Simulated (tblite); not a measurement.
**C2H2BFO2 (SMILES FB1OC=CO1): GFN2-xTB**

We compute a geometry optimisation of C2H2BFO2. 

The calculation is run with tblite 0.8.0.

34 further runs of the same task are left out: 34 set aside as unsound or not needed.

### Step 1. Starting point

The species is C2H2BFO2 (8 atoms), meant as a singlet with charge 0. SMILES: `FB1OC=CO1`. The coordinates come from a GFN2-xTB relaxation. The run starts from this shape.

Bond lengths: F1–B2 1.317 Å, B2–O3 1.369 Å, O3–C4 1.365 Å, C4–C5 1.337 Å, B2–O6 1.370 Å, C5–O6 1.365 Å, C4–H7 1.070 Å, C5–H8 1.070 Å. Some angles: F1–B2–O3 124.5°, F1–B2–O6 124.4°, O3–B2–O6 111.1°, B2–O3–C4 104.8°, O3–C4–C5 109.7°, C4–C5–O6 109.7°, B2–O6–C5 104.8°, O3–C4–H7 117.8°, C5–C4–H7 132.5°, C4–C5–H8 132.5°.

### Step 2. A geometry optimisation at GFN2-xTB

Contents of geom.xyz:

```xyz
8

F      0.321220    -0.737470     2.444980
B      0.157020    -0.361040     1.193350
O      1.158890    -0.309440     0.261300
C      0.550560     0.130560    -0.879130
C     -0.751150     0.330440    -0.647650
O     -1.038770     0.031510     0.653130
H      1.155370     0.249810    -1.754000
H     -1.553130     0.665630    -1.271990
```

Contents of run.py:

```python
import json
import numpy as np
from tblite.interface import Calculator
from tblite.interface import symbols_to_numbers
from scipy.optimize import minimize

symbols = list(map(str, np.loadtxt("geom.xyz", skiprows=2, usecols=0, dtype=str, ndmin=1)))
numbers = np.array(symbols_to_numbers(symbols))
positions = np.loadtxt("geom.xyz", skiprows=2, usecols=(1, 2, 3), ndmin=2) / 0.5291772

calc = Calculator("GFN2-xTB", numbers, positions, charge=0, uhf=0)
calc.set("verbosity", 0)
calc.set("accuracy", 0.01)
last, frames, energies, grads = [None], [], [], []

def fun(x):
    calc.update(x.reshape(-1, 3))
    last[0] = calc.singlepoint(last[0])
    return float(last[0].get('energy')), last[0].get('gradient').ravel()

def show(x):
    e, g = fun(x)
    frames.append(x.reshape(-1, 3).tolist())
    energies.append(e)
    grads.append(g.reshape(-1, 3).tolist())
    print(f"{len(energies) - 1:4d} {e:16.9f} {np.abs(g).max():12.3e} {np.linalg.norm(g):12.3e}")

print("step      energy/Eh       max grad     grad norm")
show(positions.ravel())
opt = minimize(fun, positions.ravel(), jac=True, method="BFGS", callback=show, options={"gtol": 3e-05, "maxiter": 500})
print("converged:", opt.success, "-", opt.message)
fun(opt.x)
res = last[0]
final = opt.x.reshape(-1, 3)
print("final geometry (angstrom)")
for s, p in zip(symbols, final * 0.529177210903):
    print(f"{s:<2} {p[0]:12.6f} {p[1]:12.6f} {p[2]:12.6f}")
print(f"E(total): {res.get('energy') * 27.211386:.8f} eV")
eps = np.atleast_2d(res.get("orbital-energies")) * 27.211386
occ = np.atleast_2d(res.get("orbital-occupations"))
filled = occ.sum(axis=0) if eps.shape[0] == 1 else occ[0]
homo = np.nonzero(filled > 0.5)[0].max()
print(f"HOMO {eps[0, homo]:.4f} eV")
if homo + 1 < eps.shape[1]:
    print(f"LUMO {eps[0, homo + 1]:.4f} eV, gap {eps[0, homo + 1] - eps[0, homo]:.4f} eV")
mu = res.get("dipole") * 2.541746
print(f"dipole: {np.linalg.norm(mu):.4f} D, components " + " ".join(f"{c:.4f}" for c in mu))
q = res.get("charges")
print("Charges:", " ".join(f"{s}{i + 1}={c:+.4f}" for i, (s, c) in enumerate(zip(symbols, q))))
out = {k: np.asarray(res.get(k)).tolist() for k in ("energy", "gradient", "charges", "dipole", "orbital-energies", "orbital-occupations")}
out.update(symbols=symbols, positions=(positions * 0.529177210903).tolist(), final=final.tolist(), frames=frames, step_energies=energies, grads=grads, success=bool(opt.success))
json.dump(out, open("results.json", "w"))
```

The run is started by

```bash
python run.py
```

The log of the run:

```text
step      energy/Eh       max grad     grad norm
   0    -19.511589048    3.556e-04    6.698e-04
   1    -19.511589379    1.832e-04    4.372e-04
   2    -19.511589713    1.675e-04    3.290e-04
   3    -19.511589847    1.162e-04    2.612e-04
   4    -19.511589935    6.066e-05    1.763e-04
   5    -19.511589979    6.725e-05    1.481e-04
   6    -19.511590018    6.791e-05    1.537e-04
   7    -19.511590062    7.833e-05    1.679e-04
   8    -19.511590111    6.610e-05    1.559e-04
   9    -19.511590143    4.894e-05    1.011e-04
  10    -19.511590155    2.371e-05    5.064e-05
converged: True - Optimization terminated successfully.
final geometry (angstrom)
F      0.321418    -0.738224     2.444289
B      0.156843    -0.360683     1.193480
O      1.159220    -0.307804     0.262014
C      0.550505     0.130179    -0.878925
C     -0.751174     0.330749    -0.647239
O     -1.038994     0.030905     0.653291
H      1.154495     0.248834    -1.754350
H     -1.552304     0.666044    -1.272571
E(total): -530.93741118 eV
HOMO -11.4996 eV
LUMO -6.1720 eV, gap 5.3277 eV
dipole: 3.0406 D, components -0.3799 0.8724 -2.8879
Charges: F1=-0.2675 B2=+0.5798 O3=-0.2950 C4=+0.0563 C5=+0.0563 O6=-0.2950 H7=+0.0826 H8=+0.0826
```

Wall time 1.4 s (1 thread of Intel Xeon at 2.50GHz (Skylake/Cascade Lake), shared host).

The path in brief:

| step | energy from the first frame kept (eV) | largest force (eV/Å) |
| --- | --- | --- |
| 0 | 0.0000 | 0.0185 |
| 1 | 0.0000 | 0.0113 |
| 2 | 0.0000 | 0.0091 |
| 3 | 0.0000 | 0.0063 |
| 4 | 0.0000 | 0.0041 |
| 5 | 0.0000 | 0.0035 |
| 6 | 0.0000 | 0.0038 |
| 7 | 0.0000 | 0.0048 |
| 8 | 0.0000 | 0.0048 |
| 9 | 0.0000 | 0.0028 |
| 10 | 0.0000 | 0.0014 |

After the run. Bond lengths: F1–B2 1.317 Å, B2–O3 1.369 Å, O3–C4 1.365 Å, C4–C5 1.337 Å, B2–O6 1.369 Å, C5–O6 1.365 Å, C4–H7 1.070 Å, C5–H8 1.070 Å. Some angles: F1–B2–O3 124.4°, F1–B2–O6 124.5°, O3–B2–O6 111.1°, B2–O3–C4 104.7°, O3–C4–C5 109.7°, C4–C5–O6 109.7°, B2–O6–C5 104.7°, O3–C4–H7 117.9°, C5–C4–H7 132.4°, C4–C5–H8 132.4°.

### Step 3. What came out

At GFN2-xTB:

| quantity | value |
| --- | --- |
| total energy at the end | -19.51159 Eh |
| dipole moment | 3.04 D |
| HOMO energy | -11.50 eV |
| LUMO energy | -6.17 eV |
| HOMO–LUMO gap | 5.33 eV |

**Reading.** At the final geometry: Bond lengths: F1–B2 1.317 Å, B2–O3 1.369 Å, O3–C4 1.365 Å, C4–C5 1.337 Å, B2–O6 1.369 Å, C5–O6 1.365 Å, C4–H7 1.070 Å, C5–H8 1.070 Å. Some angles: F1–B2–O3 124.4°, F1–B2–O6 124.5°, O3–B2–O6 111.1°, B2–O3–C4 104.7°, O3–C4–C5 109.7°, C4–C5–O6 109.7°, B2–O6–C5 104.7°, O3–C4–H7 117.9°, C5–C4–H7 132.4°, C4–C5–H8 132.4°. The optimisation took 10 steps and changed the energy by -0.000 eV. Mulliken charges run from -0.30 on O3 to +0.58 on B2.
